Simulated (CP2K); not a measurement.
**GFN2-xTB run of C2HCl3Si (SMILES C#C[Si](Cl)(Cl)Cl)**

What is the energy change on altering one bond length of C2HCl3Si at GFN2-xTB? 

The calculation is run with CP2K 2026.2.

2 further runs of the same task are left out: 1 that didn't finish, 1 set aside as unsound or not needed.

## Step 1: The structure to begin with

C2HCl3Si has 7 atoms, charge 0, and is taken as a singlet. As SMILES, `C#C[Si](Cl)(Cl)Cl`. The shape is that of a GFN2-xTB optimisation.

Bond lengths: Si1–C2 1.849 Å, C2–C3 1.202 Å, Si1–Cl5 2.018 Å, Si1–Cl6 2.017 Å, Si1–Cl7 2.017 Å, C3–H4 1.051 Å. Angles: Si1–C2–C3 179.5°, C2–Si1–Cl5 108.8°, C2–Si1–Cl6 108.8°, C2–Si1–Cl7 108.6°, Cl5–Si1–Cl6 110.2°, Cl5–Si1–Cl7 110.3°, Cl6–Si1–Cl7 110.0°, C2–C3–H4 179.6°.

## Step 2: A single-point energy at GFN2-xTB

Contents of molecule.pdb:

```
HETATM    1 Si   MOL A   1       0.003   0.005  -1.008  1.00  0.00          SI
HETATM    2 C    MOL A   1       0.003   0.002   0.841  1.00  0.00           C
HETATM    3 C    MOL A   1      -0.003  -0.009   2.043  1.00  0.00           C
HETATM    4 H    MOL A   1      -0.003  -0.013   3.094  1.00  0.00           H
HETATM    5 Cl   MOL A   1       1.913   0.009  -1.660  1.00  0.00          CL
HETATM    6 Cl   MOL A   1      -0.959   1.656  -1.655  1.00  0.00          CL
HETATM    7 Cl   MOL A   1      -0.953  -1.650  -1.654  1.00  0.00          CL
END
```

Contents of run.inp:

```
&GLOBAL
  PROJECT run
  RUN_TYPE ENERGY
  PRINT_LEVEL MEDIUM
&END GLOBAL

&FORCE_EVAL
  METHOD QUICKSTEP
  &DFT
    CHARGE 0
    MULTIPLICITY 1
    &QS
      METHOD XTB
      EPS_DEFAULT 1.0E-10
      &XTB
        GFN_TYPE TBLITE
        &TBLITE
          METHOD GFN2
        &END TBLITE
        CHECK_ATOMIC_CHARGES F
      &END XTB
    &END QS
    &POISSON
      PERIODIC NONE
      POISSON_SOLVER ANALYTIC
    &END POISSON
    &SCF
      SCF_GUESS ATOMIC
      EPS_SCF 1.0E-06
      MAX_SCF 150
      ADDED_MOS 8
      &DIAGONALIZATION
        ALGORITHM STANDARD
      &END DIAGONALIZATION
      &MIXING
        METHOD DIRECT_P_MIXING
        ALPHA 0.4
      &END MIXING
    &END SCF
    &PRINT
      &MOMENTS
        PERIODIC F
        REFERENCE COM
        MAX_MOMENT 1
      &END MOMENTS
      &MO ON
        ENERGIES T
        OCCUPATION_NUMBERS T
        NDIGITS 6
        &EACH
          QS_SCF 0
        &END EACH
        ADD_LAST NUMERIC
      &END MO
      &HIRSHFELD OFF
      &END HIRSHFELD
    &END PRINT
  &END DFT
  &SUBSYS
    &CELL
      ABC [angstrom] 14.9 15.3 16.8
      PERIODIC NONE
    &END CELL
    &TOPOLOGY
      COORD_FILE_NAME molecule.pdb
      COORD_FILE_FORMAT PDB
      CONN_FILE_FORMAT OFF
      &CENTER_COORDINATES
      &END CENTER_COORDINATES
    &END TOPOLOGY
  &END SUBSYS
&END FORCE_EVAL
```

Started as:

```sh
$ OMP_NUM_THREADS=1 cp2k.psmp -i run.inp -o run.out
```

The program printed:

```text
CP2K| version string:                                       CP2K version 2026.2
[...]
 GLOBAL| Method name                                                        CP2K
[...]
 GLOBAL| Run type                                                         ENERGY
[...]
                             - Atoms:                                          7
[...]
                             - Spherical basis functions:                     45
[...]
 Number of electrons:                                                         34
[...]
  *** SCF run converged in    24 steps ***
[...]
  Fermi energy:                                                -0.27541385372112
[...]
 TB_DIPOLE| Moment [Debye]          0.00665003      -0.00169982       2.29899934
 TB_DIPOLE| Derivative [a.u.]       0.00000000       0.00000000       0.00000000
[...]
 ENERGY| Total FORCE_EVAL ( QS ) energy [hartree]            -20.217902447395705
[...]
```

It took 0.86 s on 1 thread of Intel Xeon 6975P-C (Granite Rapids), shared host; peak memory 0.19 GiB.

## Step 3: The distorted shape at the same level

Contents of molecule.pdb:

```
HETATM    1 Si   MOL A   1       0.099   0.171  -0.944  1.00  0.00          SI
HETATM    2 C    MOL A   1       0.098   0.167   0.905  1.00  0.00           C
HETATM    3 C    MOL A   1       0.093   0.157   2.107  1.00  0.00           C
HETATM    4 H    MOL A   1       0.093   0.153   3.159  1.00  0.00           H
HETATM    5 Cl   MOL A   1       2.008   0.175  -1.595  1.00  0.00          CL
HETATM    6 Cl   MOL A   1      -0.864   1.821  -1.591  1.00  0.00          CL
HETATM    7 Cl   MOL A   1      -0.953  -1.650  -1.654  1.00  0.00          CL
END
```

Contents of mol.inp:

```
&GLOBAL
  PROJECT mol
  RUN_TYPE ENERGY
  PRINT_LEVEL MEDIUM
&END GLOBAL

&FORCE_EVAL
  METHOD QUICKSTEP
  &DFT
    CHARGE 0
    MULTIPLICITY 1
    &QS
      METHOD XTB
      EPS_DEFAULT 1.0E-10
      &XTB
        GFN_TYPE TBLITE
        &TBLITE
          METHOD GFN2
        &END TBLITE
        CHECK_ATOMIC_CHARGES F
      &END XTB
    &END QS
    &POISSON
      PERIODIC NONE
      POISSON_SOLVER ANALYTIC
    &END POISSON
    &SCF
      SCF_GUESS ATOMIC
      EPS_SCF 1.0E-06
      MAX_SCF 150
      ADDED_MOS 8
      &DIAGONALIZATION
        ALGORITHM STANDARD
      &END DIAGONALIZATION
      &MIXING
        METHOD DIRECT_P_MIXING
        ALPHA 0.4
      &END MIXING
    &END SCF
    &PRINT
      &MOMENTS
        PERIODIC F
        REFERENCE COM
        MAX_MOMENT 1
      &END MOMENTS
      &MO ON
        ENERGIES T
        OCCUPATION_NUMBERS T
        NDIGITS 6
        &EACH
          QS_SCF 0
        &END EACH
        ADD_LAST NUMERIC
      &END MO
      &HIRSHFELD OFF
      &END HIRSHFELD
    &END PRINT
  &END DFT
  &SUBSYS
    &CELL
      ABC [angstrom] 15 15.5 16.8
      PERIODIC NONE
    &END CELL
    &TOPOLOGY
      COORD_FILE_NAME molecule.pdb
      COORD_FILE_FORMAT PDB
      CONN_FILE_FORMAT OFF
      &CENTER_COORDINATES
      &END CENTER_COORDINATES
    &END TOPOLOGY
  &END SUBSYS
&END FORCE_EVAL
```

Started as:

```sh
$ OMP_NUM_THREADS=1 cp2k.psmp -i mol.inp -o mol.out
```

The program printed:

```text
CP2K| version string:                                       CP2K version 2026.2
[...]
 GLOBAL| Method name                                                        CP2K
[...]
 GLOBAL| Run type                                                         ENERGY
[...]
                             - Atoms:                                          7
[...]
                             - Spherical basis functions:                     45
[...]
 Number of electrons:                                                         34
[...]
  *** SCF run converged in    23 steps ***
[...]
  Fermi energy:                                                -0.28796892103435
[...]
 TB_DIPOLE| Moment [Debye]          0.68834458       1.16843133       2.71631234
 TB_DIPOLE| Derivative [a.u.]       0.00000000       0.00000000       0.00000000
[...]
 ENERGY| Total FORCE_EVAL ( QS ) energy [hartree]            -20.210246224268452
[...]
```

Wall time 0.88 s (1 thread of Intel Xeon 6975P-C (Granite Rapids), shared host); peak memory 0.18 GiB.

## Step 4: Summary of results

At GFN2-xTB:

| quantity | value |
| --- | --- |
| first shape: total energy | -20.21790 Eh |
| first shape: dipole moment (from atomic charges alone) | 2.30 D |
| first shape: HOMO energy | -12.08 eV |
| first shape: LUMO energy | -6.60 eV |
| first shape: HOMO–LUMO gap | 5.48 eV |
| distorted shape: total energy | -20.21025 Eh |
| distorted shape: dipole moment (from atomic charges alone) | 3.04 D |
| distorted shape: HOMO energy | -11.76 eV |
| distorted shape: LUMO energy | -6.96 eV |
| distorted shape: HOMO–LUMO gap | 4.81 eV |
| energy change with the Si1–Cl7 bond stretched from 2.017 to 2.220 Å | 0.208 eV |

In words: With the Si1–Cl7 bond stretched from 2.017 to 2.220 Å the energy rises by 0.21 eV (20.1 kJ/mol). The dipole (first shape) comes from point charges on the atoms alone, without atomic dipoles, so it is partial. The dipole (distorted shape) comes from point charges on the atoms alone, without atomic dipoles, so it is partial.
